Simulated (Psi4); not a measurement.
# SnH3 (SMILES [SnH3]): levels of theory compared

We compute a comparison of 6 runs (U-r2SCAN/def2-TZVP, U-revPBE/def2-TZVP, UB3LYP/def2-TZVP, UBHLYP/def2-TZVP, UPBE0/def2-TZVP, UTPSS/def2-TZVP) of SnH3. 

The results are computed with Psi4 1.11.

1 further run of the same task is left out (set aside as unsound or not needed).

## Step 1: The molecule

SnH3 has 4 atoms, charge 0, and is taken as a doublet. As SMILES, `[SnH3]`. One bond was lengthened or shortened from a relaxed shape.

Bond lengths: Sn1–H2 1.972 Å, Sn1–H3 1.715 Å, Sn1–H4 1.715 Å. Angles: H2–Sn1–H3 109.6°, H2–Sn1–H4 109.6°, H3–Sn1–H4 109.6°.

## Step 2: The energy at U-r2SCAN/def2-TZVP (core potential) (run 1)

File job.dat:

```
memory 1600 MB

molecule {
  0 2
  Sn     0.163962    -0.244987    -0.498688
  H      1.055200     0.011000     1.241700
  H     -1.241238    -1.205587    -0.290988
  H     -0.271138     1.279113    -1.153288
  symmetry c1
  no_reorient
  no_com
}

set basis def2-TZVP
set reference uks
set puream true
set e_convergence 1e-09
set d_convergence 1e-08
set scf_type pk
set dft_radial_points 99
set dft_spherical_points 590
set maxiter 200

e, wfn = energy("r2scan", return_wfn=True)
oeprop(wfn, "DIPOLE", "LOWDIN_CHARGES", "MULLIKEN_CHARGES")
```

Started as:

```console
$ psi4 job.dat job.out -n 1
```

job.out:

```text
[...]
    !!!  WARNING: ECP capability is in beta. Please check occupations closely.  !!!
[...]
  Running in c1 symmetry.
[...]
  Nuclear repulsion =   20.021184419292954
[...]
  Multiplicity = 2
[...]
  Nalpha       = 13
  Nbeta        = 12
[...]
    Number of basis functions: 68
[...]
 WARNING: Atomic UHF is not converging! Try casting from a smaller basis or call Rob at CCMST.
   -------------------------
[...]
   @UKS iter   1:  -215.91105585718705   -1.05320e+00   9.60240e-03 ADIIS/DIIS
[...]
   @UKS iter  13:  -216.10745575151302   -1.44951e-12   6.60002e-09 DIIS
[...]
   @S^2 Observed:                7.527265128E-01
[...]
  @UKS Final Energy:  -216.10745575151302
   => Energetics <=
    Nuclear Repulsion Energy =             20.0211844192929540
    One-Electron Energy =                -417.8244849806436036
    Two-Electron Energy =                 200.8488110728635547
    DFT Exchange-Correlation Energy =     -19.1529662630259523
    Empirical Dispersion Energy =           0.0000000000000000
    VV10 Nonlocal Energy =                  0.0000000000000000
    Total Energy =                       -216.1074557515130152
[...]
 Multipole Moments:
 ------------------------------------------------------------------------------------
     Multipole            Electronic (a.u.)      Nuclear  (a.u.)        Total (a.u.)
 ------------------------------------------------------------------------------------
 L = 1.  Multiply by 2.5417464519 to convert [e a0] to [Debye]
 Dipole X            :         -5.9833037            5.9526146           -0.0306891
 Dipole Y            :          9.9505952          -10.0253524           -0.0747572
 Dipole Z            :         20.8654261          -21.1152555           -0.2498294
 Magnitude           :                                                    0.2625741
[...]
```

It took 17 s on 1 thread of Intel Xeon 6975P-C (Granite Rapids), shared host; peak memory 0.76 GiB.

## Step 3: Energy and forces at U-revPBE/def2-TZVP (core potential) (run 2)

File job.dat:

```
memory 1600 MB

molecule molecule1 {
  0 2
  Sn     0.30984327    -0.46295833    -0.94238374
  H      1.99403901     0.02078699     2.34647293
  H     -2.34559988    -2.27822925    -0.54988763
  H     -0.51237656     2.41717325    -2.17939846
  units bohr
  symmetry c1
  no_reorient
  no_com
}

set basis def2-TZVP
set reference uks
set puream true
set e_convergence 1e-09
set d_convergence 1e-08
set scf_type pk
set dft_radial_points 99
set dft_spherical_points 590
set maxiter 200

energy_value, wavefunction = gradient('revpbe', return_wfn=True)
oeprop(wavefunction, 'MULLIKEN_CHARGES', 'DIPOLE', 'LOWDIN_CHARGES')
print_variables()
```

Started as:

```console
$ psi4 -n 1 job.dat job.out
```

job.out:

```text
[...]
    !!!  WARNING: ECP capability is in beta. Please check occupations closely.  !!!
[...]
  Running in c1 symmetry.
[...]
  Nuclear repulsion =   20.021184436594289
[...]
  Multiplicity = 2
[...]
  Nalpha       = 13
  Nbeta        = 12
[...]
    Number of basis functions: 68
[...]
 WARNING: Atomic UHF is not converging! Try casting from a smaller basis or call Rob at CCMST.
   -------------------------
[...]
   @UKS iter   1:  -215.86300345297704   -9.78154e-01   9.81095e-03 DIIS/ADIIS
[...]
   @UKS iter  12:  -216.07887897270626   -2.33058e-12   6.91249e-09 DIIS
[...]
   @S^2 Observed:                7.514158689E-01
[...]
  @UKS Final Energy:  -216.07887897270626
   => Energetics <=
    Nuclear Repulsion Energy =             20.0211844365942895
    One-Electron Energy =                -417.7029387032166596
    Two-Electron Energy =                 200.7156660045918102
    DFT Exchange-Correlation Energy =     -19.1127907106757000
    Empirical Dispersion Energy =           0.0000000000000000
    VV10 Nonlocal Energy =                  0.0000000000000000
    Total Energy =                       -216.0788789727062635
[...]
  -Total Gradient:
     Atom            X                  Y                   Z
    ------   -----------------  -----------------  -----------------
       1       -0.023118581853    -0.001095327001    -0.029125601591
       2        0.016291656767     0.003913616824     0.029608407184
       3        0.005108988374     0.002918123812    -0.001743870055
       4        0.001719468241    -0.005737887452     0.001258553929
[...]
```

Run time: 10 s. Hardware: 1 thread of Intel Xeon 6975P-C (Granite Rapids), shared host; peak memory 0.66 GiB.

Runs 3 to 5 aren't shown in full; the table further down has their settings and results.

## Step 4: The energy at UTPSS/def2-TZVP (core potential) (run 6)

File h3sn.xyz:

```xyz
4
H3Sn
Sn     0.163962    -0.244987    -0.498688
H      1.055200     0.011000     1.241700
H     -1.241238    -1.205587    -0.290988
H     -0.271138     1.279113    -1.153288
```

File calc.py:

```python
import psi4

psi4.set_memory('1600 MB')
psi4.set_num_threads(1)
psi4.core.set_output_file('output.dat', False)

with open('h3sn.xyz') as f:
    atoms = ''.join(f.readlines()[2:])
mol = psi4.geometry('0 2\n' + atoms + 'symmetry c1\nno_reorient\nno_com')

psi4.set_options({
    'basis': 'def2-TZVP',
    'reference': 'uks',
    'puream': True,
    'e_convergence': 1e-09,
    'd_convergence': 1e-08,
    'scf_type': 'pk',
    'dft_radial_points': 99,
    'dft_spherical_points': 590,
    'maxiter': 200,
})

e_tot, wfn = psi4.energy('tpss', return_wfn=True)
psi4.oeprop(wfn, 'QUADRUPOLE', 'WIBERG_LOWDIN_INDICES', 'DIPOLE')
print('E =', round(e_tot, 9))
for k, v in sorted(psi4.core.scalar_variables().items()):
    print(f'{k:45s} {v:18.10f}')
```

Started as:

```console
$ python calc.py
```

output.dat:

```text
[...]
  Running in c1 symmetry.
[...]
  Nuclear repulsion =   20.021184419292954
[...]
  Multiplicity = 2
[...]
  Nalpha       = 13
  Nbeta        = 12
[...]
    Number of basis functions: 68
[...]
   @UKS iter   1:  -215.75449308043568   -1.02162e+00   9.39522e-03 DIIS/ADIIS
[...]
   @UKS iter  13:  -215.94889705215812   -7.95808e-13   3.48588e-09 DIIS
[...]
   @S^2 Observed:                7.515405255E-01
[...]
  @UKS Final Energy:  -215.94889705215812
   => Energetics <=
    Nuclear Repulsion Energy =             20.0211844192929540
    One-Electron Energy =                -417.6148184910825307
    Two-Electron Energy =                 200.6255793350563863
    DFT Exchange-Correlation Energy =     -18.9808423154249439
    Empirical Dispersion Energy =           0.0000000000000000
    VV10 Nonlocal Energy =                  0.0000000000000000
    Total Energy =                       -215.9488970521581166
[...]
 Multipole Moments:
 ------------------------------------------------------------------------------------
     Multipole            Electronic (a.u.)      Nuclear  (a.u.)        Total (a.u.)
 ------------------------------------------------------------------------------------
 L = 1.  Multiply by 2.5417464519 to convert [e a0] to [Debye]
 Dipole X            :         -5.9828982            5.9526146           -0.0302836
 Dipole Y            :          9.9490109          -10.0253524           -0.0763415
 Dipole Z            :         20.8613187          -21.1152555           -0.2539368
 Magnitude           :                                                    0.2668877
 L = 2.  Multiply by 1.3450342976 to convert [e a0^2] to [Debye ang]
 Quadrupole XX       :        -32.9212934           11.8526229          -21.0686705
 Quadrupole XY       :         -1.1361295            0.9909818           -0.1451477
[...]
```

Standard output:

```text
E = -215.948897052
CURRENT ENERGY                                   -215.9488970522
CURRENT REFERENCE ENERGY                         -215.9488970522
DD SOLVATION ENERGY                                 0.0000000000
DFT FUNCTIONAL TOTAL ENERGY                      -215.9488970522
DFT TOTAL ENERGY                                 -215.9488970522
DFT VV10 ENERGY                                     0.0000000000
DFT XC ENERGY                                     -18.9808423154
GRID ELECTRONS ALPHA                               12.9999999116
GRID ELECTRONS BETA                                11.9999999213
GRID ELECTRONS TOTAL                               24.9999998329
NUCLEAR REPULSION ENERGY                           20.0211844193
ONE-ELECTRON ENERGY                              -417.6148184911
PCM POLARIZATION ENERGY                             0.0000000000
PE ENERGY                                           0.0000000000
SCF ITERATION ENERGY                             -215.9488970522
SCF ITERATIONS                                     13.0000000000
SCF TOTAL ENERGY                                 -215.9488970522
TWO-ELECTRON ENERGY                               200.6255793351
XC GRID RADIAL POINTS                              99.0000000000
XC GRID SPHERICAL POINTS                          590.0000000000
XC GRID TOTAL POINTS                           224303.0000000000
```

Wall time 20 s (1 thread of Intel Xeon 6975P-C (Granite Rapids), shared host); peak memory 0.76 GiB.

## Step 5: All runs side by side

| run | level | task | energy (Eh) | dipole moment (D) | HOMO energy (eV) | LUMO energy (eV) | wall time |
| --- | --- | --- | --- | --- | --- | --- | --- |
| 1 | U-r2SCAN/def2-TZVP (core potential) | energy | -216.107456 | 0.67 | -5.58 | -3.71 | 17 s |
| 2 | U-revPBE/def2-TZVP (core potential) | gradient | -216.078879 | 0.66 | -5.21 | -3.99 | 10 s |
| 3 | UB3LYP/def2-TZVP (core potential) | gradient | -216.109753 | 0.71 | -6.00 | -3.63 | 10 s |
| 4 | UBHLYP/def2-TZVP (core potential) | gradient | -215.955767 | 0.75 | -7.06 | -2.48 | 11 s |
| 5 | UPBE0/def2-TZVP (core potential) | gradient | -216.029987 | 0.66 | -6.23 | -3.21 | 11 s |
| 6 | UTPSS/def2-TZVP (core potential) | energy | -215.948897 | 0.68 | -5.35 | -4.05 | 20 s |

## Step 6: What came out

| quantity | value |
| --- | --- |
| run 6: total energy | -215.94890 Eh |
| run 6: dipole moment | 0.68 D |
| run 6: HOMO energy (highest over α and β) | -5.35 eV |
| run 6: LUMO energy (lowest over α and β) | -4.05 eV |
| run 6: ⟨S²⟩ | 0.752 |

In words: The dipole moment (its size) runs from 0.66 D (U-revPBE/def2-TZVP) to 0.75 D (UBHLYP/def2-TZVP). Totals of different functionals can't be ranked against each other. All runs together took 78 s, the longest 20 s.
